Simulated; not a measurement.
**Si on a two-dimensional sheet of ZrTeSe of the 1H type: a probe moved over the surface at fixed height**

Computed with an electronic-structure code (DFT PBE+D3(BJ), scalar-relativistic, plane waves, PAW, unless a step's input says otherwise).

## (1) The structure to begin with

Symmetry: P3m1, No. 156, trigonal system. The conventional cell has a = 3.915 Å, b = 3.915 Å, c = 32.000 Å, α = 90.00°, β = 90.00°, γ = 120.00°. Around Zr (site symmetry 3m) lie 3 Se at 2.91 Å and 3 Te at 2.91 Å. Around Se (site symmetry 3m) lie 3 Zr at 2.91 Å. Te (site symmetry 3m) has 3 Zr at 2.91 Å as nearest neighbours.

Coordinates:

```cif
data_structure
_symmetry_space_group_name_H-M 'P3m1'
_symmetry_Int_Tables_number 156
_cell_length_a 3.9147
_cell_length_b 3.9147
_cell_length_c 32.0000
_cell_angle_alpha 90.000
_cell_angle_beta 90.000
_cell_angle_gamma 120.000
_cell_volume 424.70
loop_
_atom_site_label
_atom_site_type_symbol
_atom_site_symmetry_multiplicity
_atom_site_Wyckoff_symbol
_atom_site_fract_x
_atom_site_fract_y
_atom_site_fract_z
_atom_site_occupancy
Zr1 Zr 1 a 0.00000 0.00000 0.50000 1
Se1 Se 1 b 0.33333 0.66667 0.55743 1
Te1 Te 1 b 0.33333 0.66667 0.44257 1
```

## (6) Plan of the scan

Atoms count from 1 in the order of the input.

Si is moved over the surface cell at a fixed height above a rigid substrate; the origin of the map has the adsorbate above Se2; the height is held at 2.50 Å.

The axes are (1) position of Si4 along the first surface vector, from above Se2: 6 values from 0.000 to 0.833, periodic; (2) position of Si4 along the second surface vector, from above Se2: 6 values from 0.000 to 0.833, periodic.

Nothing else is relaxed. Points are written as (first, second).

The two vectors of the plane (Å): (3.767, 0.000, 0.000); (-1.883, 3.262, 0.000).

(The set-up runs are not shown.)

## (7) The run at (0/6, 0/6) of the map's two axes

The input, input.yaml:

```yaml
crystal:
  lattice:
    - [3.7665601701, 0.0, 0.0]
    - [-1.883280085, 3.2619367922, 0.0]
    - [0.0, 0.0, 20.8487278323]
  atoms:
    - { symbol: Zr, position: [0.0, 0.0, 0.2865619452] }
    - { symbol: Se, position: [0.3333333333, 0.6666666667, 0.3620713884] }
    - { symbol: Te, position: [0.3333333333, 0.6666666667, 0.1918582291] }
    - { symbol: Si, position: [0.3333333333, 0.6666666667, 0.4819827815], spin: 2.0 }
basis:
  ecutwfc: 420
kpoints:
  mp_grid: { grid: [9, 9, 1] }
hamiltonian:
  xc: pbe
  dispersion: d3bj
scf:
  occupations: { method: gaussian, width: 0.05 }
output:
  forces: true
  eigenvalues: true
  populations: true
magnetization:
  spin_polarized: true
efield:
  axis: 3
  dipole_correction: true
  ramp_width: 0.04
```

Run with:

```sh
$ dft run input.yaml --threads 1 --pin off --max-ram 3072MiB --backend cpu --events-out ev --progress --plain --runs-dir out
```

Q: Estimate wall time and peak memory on 1 thread of Arm Neoverse V2, shared host.

About 29 s, with a peak of 0.55 GiB.
